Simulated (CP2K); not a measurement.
**AlNH4O2 (SMILES [NH2][Al]([OH])[OH]) at PBE/DZVP-MOLOPT-SR-GTH (core potential)**

Aim: the energy change on altering one bond length of AlNH4O2 at PBE/DZVP-MOLOPT-SR-GTH (core potential), from 2 runs. 

The calculation is run with CP2K 2026.2.

1 further run of the same task is left out (set aside as unsound or not needed).

**1. The system as given**

The species is AlNH4O2 (8 atoms), meant as a singlet with charge 0. SMILES: `[NH2][Al]([OH])[OH]`. Geometry: relaxed at PBE0-D4/def2-TZVP. This is one conformer, not always the lowest.

Bond lengths: N1–Al2 1.760 Å, Al2–O3 1.695 Å, Al2–O4 1.692 Å, N1–H5 1.005 Å, N1–H6 1.006 Å, O3–H7 0.954 Å, O4–H8 0.955 Å. Angles: N1–Al2–O3 123.6°, N1–Al2–O4 117.6°, O3–Al2–O4 118.8°, Al2–N1–H5 126.0°, Al2–N1–H6 123.5°, Al2–O3–H7 124.8°, Al2–O4–H8 122.2°, H5–N1–H6 110.5°.

**2. A single-point energy at PBE/DZVP-MOLOPT-SR-GTH (core potential)**

Input file qs.inp:

```
&GLOBAL
    PROJECT qs
    RUN_TYPE ENERGY
    PRINT_LEVEL MEDIUM
&END

&FORCE_EVAL
    METHOD QUICKSTEP
    &DFT
        BASIS_SET_FILE_NAME BASIS_MOLOPT
        POTENTIAL_FILE_NAME GTH_POTENTIALS
        &QS
            METHOD GPW
            EPS_DEFAULT 1.0E-10
        &END
        &MGRID
            CUTOFF 400
            REL_CUTOFF 50
            NGRIDS 4
        &END
        &POISSON
            PERIODIC NONE
            POISSON_SOLVER MULTIPOLE
        &END
        &SCF
            SCF_GUESS ATOMIC
            EPS_SCF 1.0E-06
            MAX_SCF 50
            &OT
                MINIMIZER DIIS
                PRECONDITIONER FULL_ALL
            &END
            &OUTER_SCF
                EPS_SCF 1.0E-06
                MAX_SCF 10
            &END
        &END
        &XC
            &XC_FUNCTIONAL PBE
            &END
        &END
        &PRINT
            &MOMENTS
                PERIODIC F
                REFERENCE COM
                MAX_MOMENT 1
            &END
            &MO_CUBES
                NLUMO 5
                NHOMO -1
                WRITE_CUBE F
            &END
            &HIRSHFELD OFF
            &END
        &END
    &END
    &SUBSYS
        &CELL
            ABC 10.7 11.6 8.2
            PERIODIC NONE
        &END
        &COORD
            N      4.439400     7.300800     4.391500
            Al     4.914700     5.615600     4.217300
            O      6.462200     5.123800     3.731600
            O      3.752700     4.433800     4.556700
            H      5.025600     8.099900     4.223500
            H      3.520200     7.591900     4.680200
            H      7.179800     5.716100     3.519800
            H      3.940000     3.500100     4.483700
        &END
        &KIND N
            BASIS_SET DZVP-MOLOPT-SR-GTH-q5
            POTENTIAL GTH-PBE-q5
        &END
        &KIND Al
            BASIS_SET DZVP-MOLOPT-SR-GTH-q3
            POTENTIAL GTH-PBE-q3
        &END
        &KIND O
            BASIS_SET DZVP-MOLOPT-SR-GTH-q6
            POTENTIAL GTH-PBE-q6
        &END
        &KIND H
            BASIS_SET DZVP-MOLOPT-SR-GTH-q1
            POTENTIAL GTH-PBE-q1
        &END
    &END
&END
```

Command:

```console
$ OMP_NUM_THREADS=1 cp2k.psmp qs.inp > qs.out
```

Log:

```text
CP2K| version string:                                       CP2K version 2026.2
[...]
 GLOBAL| Method name                                                        CP2K
[...]
 GLOBAL| Run type                                                         ENERGY
[...]
 DFT| Spin restricted Kohn-Sham (RKS) calculation                            RKS
 DFT| Multiplicity                                                             1
[...]
 DFT| Charge                                                                   0
[...]
 FUNCTIONAL| PBE:
 QS| Method:                                                                 GPW
[...]
 QS| Density cutoff [a.u.]:                                                200.0
[...]
 QS| Relative density cutoff [a.u.]:                                        25.0
[...]
                             - Atoms:                                          8
[...]
                             - Spherical basis functions:                     72
[...]
 Number of electrons:                                                         24
[...]
     1 OT DIIS     0.15E+00    1.1     0.23310648       -43.3329814375 -4.33E+01
[...]
    35 OT DIIS     0.15E+00    1.1     0.00000093       -46.5549218512 -1.19E-10
  *** SCF run converged in    35 steps ***
[...]
  Overlap energy of the core charge distribution:               0.00000031194449
  Self energy of the core charge distribution:               -119.18682466869826
  Core Hamiltonian energy:                                     34.57985959945361
  Hartree energy:                                              49.94860105509986
  Exchange-correlation energy:                                -11.89655814904677
  Total energy:                                               -46.55492185124707
[...]
                     Mulliken Population Analysis
 #  Atom  Element  Kind  Atomic population                           Net charge
       1     N        1          5.397726                             -0.397726
       2     Al       2          2.091650                              0.908350
       3     O        3          6.467646                             -0.467646
       4     O        3          6.468359                             -0.468359
       5     H        4          0.909808                              0.090192
       6     H        4          0.903282                              0.096718
       7     H        4          0.882980                              0.117020
       8     H        4          0.878550                              0.121450
 # Total charge                             24.000000                  0.000000
[...]
  Dipole moment [Debye]
    X=  0.8981767E+00 Y=  0.1273570E+01 Z= -0.2591489E+00  Total=      1.5798290
[...]
 HOMO - LUMO gap [eV] :    5.296636
 ENERGY| Total FORCE_EVAL ( QS ) energy [hartree]            -46.554921851247073
[...]
```

Run time: 42 s. Hardware: 1 thread of Arm Neoverse V2, shared host; peak memory 0.79 GiB.

**3. The distorted shape**

Input file molecule.xyz:

```xyz
8

N     -0.917641     1.518437     0.304707
Al    -0.442341    -0.166763     0.130507
O      1.569400    -0.806100    -0.500900
O     -1.604341    -1.348563     0.469907
H     -0.331441     2.317537     0.136707
H     -1.836841     1.809537     0.593407
H      2.287000    -0.213800    -0.712700
H     -1.417041    -2.282263     0.396907
```

Input file job.inp:

```
&FORCE_EVAL
 METHOD QUICKSTEP
 &DFT
  BASIS_SET_FILE_NAME BASIS_MOLOPT
  POTENTIAL_FILE_NAME GTH_POTENTIALS
  CHARGE 0
  MULTIPLICITY 1
  # Quickstep
  &QS
   METHOD GPW
   EPS_DEFAULT 1.0E-10
  &END QS
  &MGRID
   CUTOFF 400
   REL_CUTOFF 50
   NGRIDS 4
  &END MGRID
  &POISSON
   PERIODIC NONE
   POISSON_SOLVER MULTIPOLE
  &END POISSON
  &SCF
   SCF_GUESS ATOMIC
   EPS_SCF 1.0E-06
   MAX_SCF 100
   ADDED_MOS 10
   &DIAGONALIZATION
    ALGORITHM STANDARD
   &END DIAGONALIZATION
   &MIXING
    METHOD BROYDEN_MIXING
    ALPHA 0.4
    NBUFFER 4
   &END MIXING
  &END SCF
  &XC
   &XC_FUNCTIONAL PBE
   &END XC_FUNCTIONAL
  &END XC
  # extra output
  &PRINT
   &MOMENTS
    PERIODIC F
    REFERENCE COM
    MAX_MOMENT 1
   &END MOMENTS
   &MO ON
    ENERGIES T
    OCCUPATION_NUMBERS T
    NDIGITS 6
    &EACH
     QS_SCF 0
    &END EACH
    ADD_LAST NUMERIC
   &END MO
   &HIRSHFELD OFF
   &END HIRSHFELD
  &END PRINT
 &END DFT
 # atoms, cell and kinds
 &SUBSYS
  # box in angstrom
  &CELL
   ABC [angstrom] 11.1 11.6 8.3
   PERIODIC NONE
  &END CELL
  &TOPOLOGY
   COORD_FILE_NAME molecule.xyz
   COORD_FILE_FORMAT XYZ
   &CENTER_COORDINATES
   &END CENTER_COORDINATES
  &END TOPOLOGY
  &KIND N
   BASIS_SET DZVP-MOLOPT-SR-GTH-q5
   POTENTIAL GTH-PBE-q5
  &END KIND
  &KIND Al
   BASIS_SET DZVP-MOLOPT-SR-GTH-q3
   POTENTIAL GTH-PBE-q3
  &END KIND
  &KIND O
   BASIS_SET DZVP-MOLOPT-SR-GTH-q6
   POTENTIAL GTH-PBE-q6
  &END KIND
  &KIND H
   BASIS_SET DZVP-MOLOPT-SR-GTH-q1
   POTENTIAL GTH-PBE-q1
  &END KIND
 &END SUBSYS
&END FORCE_EVAL

&GLOBAL
 PROJECT job
 RUN_TYPE ENERGY
 PRINT_LEVEL MEDIUM
&END GLOBAL
```

Command:

```console
$ OMP_NUM_THREADS=1 cp2k.psmp job.inp > job.out
```

Log (excerpt; [...] marks lines left out):

```text
CP2K| version string:                                       CP2K version 2026.2
[...]
 GLOBAL| Method name                                                        CP2K
[...]
 GLOBAL| Run type                                                         ENERGY
[...]
 DFT| Spin restricted Kohn-Sham (RKS) calculation                            RKS
 DFT| Multiplicity                                                             1
[...]
 DFT| Charge                                                                   0
[...]
 FUNCTIONAL| PBE:
 QS| Method:                                                                 GPW
[...]
 QS| Density cutoff [a.u.]:                                                200.0
[...]
 QS| Relative density cutoff [a.u.]:                                        25.0
[...]
                             - Atoms:                                          8
[...]
                             - Spherical basis functions:                     72
[...]
 Number of electrons:                                                         24
[...]
     1 NoMix/Diag. 0.40E+00    1.1     1.42401823       -45.8303672067 -4.58E+01
[...]
    22 Broy./Diag. 0.40E+00    1.2     0.00000054       -46.5002433595  9.75E-06
  *** SCF run converged in    22 steps ***
[...]
  Overlap energy of the core charge distribution:               0.00000030968949
  Self energy of the core charge distribution:               -119.18682466869826
  Core Hamiltonian energy:                                     34.21315614506234
  Hartree energy:                                              50.26315670549328
  Exchange-correlation energy:                                -11.78973185106818
  Total energy:                                               -46.50024335952133
[...]
                     Mulliken Population Analysis
 #  Atom  Element  Kind  Atomic population                           Net charge
       1     N        1          5.367372                             -0.367372
       2     Al       2          2.034532                              0.965468
       3     O        3          6.584964                             -0.584964
       4     O        3          6.447173                             -0.447173
[...]
  Dipole moment [Debye]
    X= -0.9749338E+00 Y=  0.1631966E+01 Z=  0.3368826E+00  Total=      1.9306215
 ENERGY| Total FORCE_EVAL ( QS ) energy [hartree]            -46.500243359521335
[...]
```

Wall time 28 s (1 thread of Arm Neoverse V2, shared host); peak memory 1.2 GiB.

**4. Summary of results**

At PBE/DZVP-MOLOPT-SR-GTH (core potential):

| quantity | value |
| --- | --- |
| first shape: total energy | -46.55492 Eh |
| first shape: dipole moment | 1.58 D |
| first shape: HOMO energy | -5.92 eV |
| first shape: LUMO energy | -0.62 eV |
| first shape: HOMO–LUMO gap | 5.30 eV |
| distorted shape: total energy | -46.50024 Eh |
| distorted shape: dipole moment | 1.93 D |
| distorted shape: HOMO energy | -5.74 eV |
| distorted shape: LUMO energy | -1.85 eV |
| distorted shape: HOMO–LUMO gap | 3.90 eV |
| energy change with the Al2–O3 bond stretched from 1.695 to 2.203 Å | 1.488 eV |

**Reading.** With the Al2–O3 bond stretched from 1.695 to 2.203 Å the energy rises by 1.49 eV (144 kJ/mol). The first shape isn't relaxed at this level, so the change isn't measured from a minimum.
